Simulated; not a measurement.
# HF/6-31G(d) (spherical functions) run of C6H9N (SMILES N#CC1CCCC1)

Aim: the energy change on altering one bond length of C6H9N at HF/6-31G* (spherical functions), from 2 runs. 

The calculation is run with an electronic-structure code.

37 further runs of the same task are left out: 37 set aside as unsound or not needed. Runs told in other sessions of the task aren't counted.

## (1) The structure to begin with

C6H9N: 16 atoms, total charge 0, spin state singlet. As SMILES, `N#CC1CCCC1`. The shape is that of a PBE0-D4/def2-TZVP optimisation. This is one conformer, not always the lowest.

Bond lengths: N1–C2 1.150 Å, C2–C3 1.458 Å, C3–C4 1.535 Å, C4–C5 1.532 Å, C5–C6 1.545 Å, C3–C7 1.535 Å, C6–C7 1.533 Å, C3–H8 1.093 Å, C4–H9 1.090 Å, C4–H10 1.093 Å, C5–H11 1.091 Å, C5–H12 1.092 Å, C6–H13 1.091 Å, C6–H14 1.091 Å, C7–H15 1.090 Å, C7–H16 1.093 Å. Some angles: N1–C2–C3 178.8°, C2–C3–C4 111.0°, C2–C3–C7 111.1°, C4–C3–C7 102.2°, C3–C4–C5 104.3°, C4–C5–C6 106.0°, C5–C6–C7 106.0°, C3–C7–C6 104.4°, C2–C3–H8 107.7°, C4–C3–H8 112.4°.

## (2) The energy at HF/6-31G(d) (spherical functions)

Contents of run.yaml:

```yaml
crystal:
  periodic: [false, false, false]
  atoms:
    - {symbol: "N", position_ang: [1.184170, -2.728180, 0.437850]}
    - {symbol: C, position_ang: [0.881890, -1.650610, 0.703440]}
    - {symbol: C, position_ang: [0.487380, -0.281670, 1.013170]}
    - {symbol: C, position_ang: [1.090210, 0.707090, 0.005110]}
    - {symbol: C, position_ang: [0.193830, 0.580980, -1.231270]}
    - {symbol: C, position_ang: [-1.173830, 0.079940, -0.715310]}
    - {symbol: C, position_ang: [-1.020120, -0.080710, 0.801470]}
    - {symbol: H, position_ang: [0.795960, -0.070750, 2.040180]}
    - {symbol: H, position_ang: [2.143480, 0.515030, -0.201510]}
    - {symbol: H, position_ang: [1.012700, 1.707450, 0.439540]}
    - {symbol: H, position_ang: [0.116200, 1.530270, -1.763200]}
    - {symbol: H, position_ang: [0.619870, -0.140350, -1.931020]}
    - {symbol: H, position_ang: [-1.420940, -0.880000, -1.172210]}
    - {symbol: H, position_ang: [-1.986840, 0.765170, -0.959580]}
    - {symbol: H, position_ang: [-1.619230, -0.892890, 1.214170]}
    - {symbol: H, position_ang: [-1.304730, 0.839220, 1.319180]}
basis:
  gaussian: {orbitals: 6-31G_st_-spherical.json}
hamiltonian: {xc: hf}
accuracy: high
output: {orbitals: {seedname: orbitals}}
```

The basis set 6-31G* is read from a file made from the Basis Set Exchange's data (not shown).

Command:

```sh
$ dft run run.yaml --threads 1 --pin off --max-ram 3480MiB --events-out events.jsonl --progress --plain --runs-dir runs
```

The program printed:

```text
Warning: RAYON_NUM_THREADS=1 ignored (pool sized by the plan → 1); use --threads N
Functional definition: HF
  name "HF"
  exchange = exact_x
  correlation = 0
2971 factors; integrals over basis functions are off by at most 3.5e-9 eV
mean field evaluation 1: about -7802.5223 eV, gradient 3.9e1 eV
mean field evaluation 2: about -7802.5214 eV, gradient 3.9e1 eV
mean field evaluation 4: about -7806.7235 eV, gradient 6.4e0 eV
mean field evaluation 8: about -7806.8471 eV, gradient 1.3e-1 eV
mean field -7806.84712688 eV, -286.8963402416 hartree, gradient 6.4e-8 eV, S^2 0.000000; 0 other end points of the search recorded, 0 dependent functions left out
reference -7806.84712688 eV, -286.8963402416 hartree; 26, 26 occupied and 90, 90 virtual orbitals, 2971 factors
Total energy: -7806.84712688 eV, -286.8963402416 hartree
```

Run time: 4.8 s. Hardware: 1 thread of Intel Xeon 6975P-C (Granite Rapids), shared host; peak memory 0.47 GiB.

## (3) The distorted shape

Contents of molecule.yaml:

```yaml
crystal:
  periodic: [false, false, false]
  atoms:
    - symbol: "N"
      position_ang: [1.207458, -3.012960, 0.597425]
    - symbol: C
      position_ang: [0.905178, -1.935390, 0.863015]
    - symbol: C
      position_ang: [0.510668, -0.566450, 1.172745]
    - symbol: C
      position_ang: [1.113498, 0.422310, 0.164685]
    - symbol: C
      position_ang: [0.217118, 0.296200, -1.071695]
    - symbol: C
      position_ang: [-1.150542, -0.204840, -0.555735]
    - symbol: C
      position_ang: [-0.996832, -0.365490, 0.961045]
    - symbol: H
      position_ang: [0.819248, -0.355530, 2.199755]
    - symbol: H
      position_ang: [2.166768, 0.230250, -0.041935]
    - symbol: H
      position_ang: [1.035988, 1.422670, 0.599115]
    - symbol: H
      position_ang: [0.116200, 1.530270, -1.763200]
    - symbol: H
      position_ang: [0.643158, -0.425130, -1.771445]
    - symbol: H
      position_ang: [-1.397652, -1.164780, -1.012635]
    - symbol: H
      position_ang: [-1.963552, 0.480390, -0.800005]
    - symbol: H
      position_ang: [-1.595942, -1.177670, 1.373745]
    - symbol: H
      position_ang: [-1.281442, 0.554440, 1.478755]
basis:
  gaussian:
    orbitals: 6-31G_st_-spherical.json
accuracy: high
hamiltonian:
  xc: hf
output: {orbitals: {seedname: orbitals}}
```

The basis set 6-31G* is read from a file made from the Basis Set Exchange's data (not shown).

Command:

```sh
$ dft run molecule.yaml --threads 1 --pin off --max-ram 3480MiB --events-out events.jsonl --progress --plain --runs-dir runs
```

The program printed:

```text
Warning: RAYON_NUM_THREADS=1 ignored (pool sized by the plan → 1); use --threads N
[... 4 set-up lines as earlier in the session ...]
2975 factors; integrals over basis functions are off by at most 3.5e-9 eV
mean field evaluation 1: about -7801.3539 eV, gradient 3.9e1 eV
mean field evaluation 2: about -7801.3522 eV, gradient 3.9e1 eV
mean field evaluation 4: about -7805.5795 eV, gradient 6.3e0 eV
mean field evaluation 8: about -7805.7051 eV, gradient 1.4e-1 eV
mean field -7805.70516359 eV, -286.8543738649 hartree, gradient 7.9e-8 eV, S^2 0.000000; 0 other end points of the search recorded, 0 dependent functions left out
reference -7805.70516359 eV, -286.8543738649 hartree; 26, 26 occupied and 90, 90 virtual orbitals, 2975 factors
Total energy: -7805.70516359 eV, -286.8543738649 hartree
```

It took 5.1 s on 1 thread of Intel Xeon 6975P-C (Granite Rapids), shared host; peak memory 0.47 GiB.

## (4) Summary of results

Level: HF/6-31G* (spherical functions).

| quantity | value |
| --- | --- |
| first shape: total energy | -286.89634 Eh |
| first shape: HOMO energy | -11.97 eV |
| first shape: LUMO energy | 5.00 eV |
| first shape: HOMO–LUMO gap | 16.97 eV |
| distorted shape: total energy | -286.85437 Eh |
| distorted shape: HOMO energy | -11.75 eV |
| distorted shape: LUMO energy | 4.52 eV |
| distorted shape: HOMO–LUMO gap | 16.26 eV |
| energy change with the C5–H11 bond stretched from 1.091 to 1.418 Å | 1.142 eV |

**Reading.** With the C5–H11 bond stretched from 1.091 to 1.418 Å the energy rises by 1.14 eV (110 kJ/mol). The first shape isn't relaxed at this level, so the change isn't measured from a minimum.
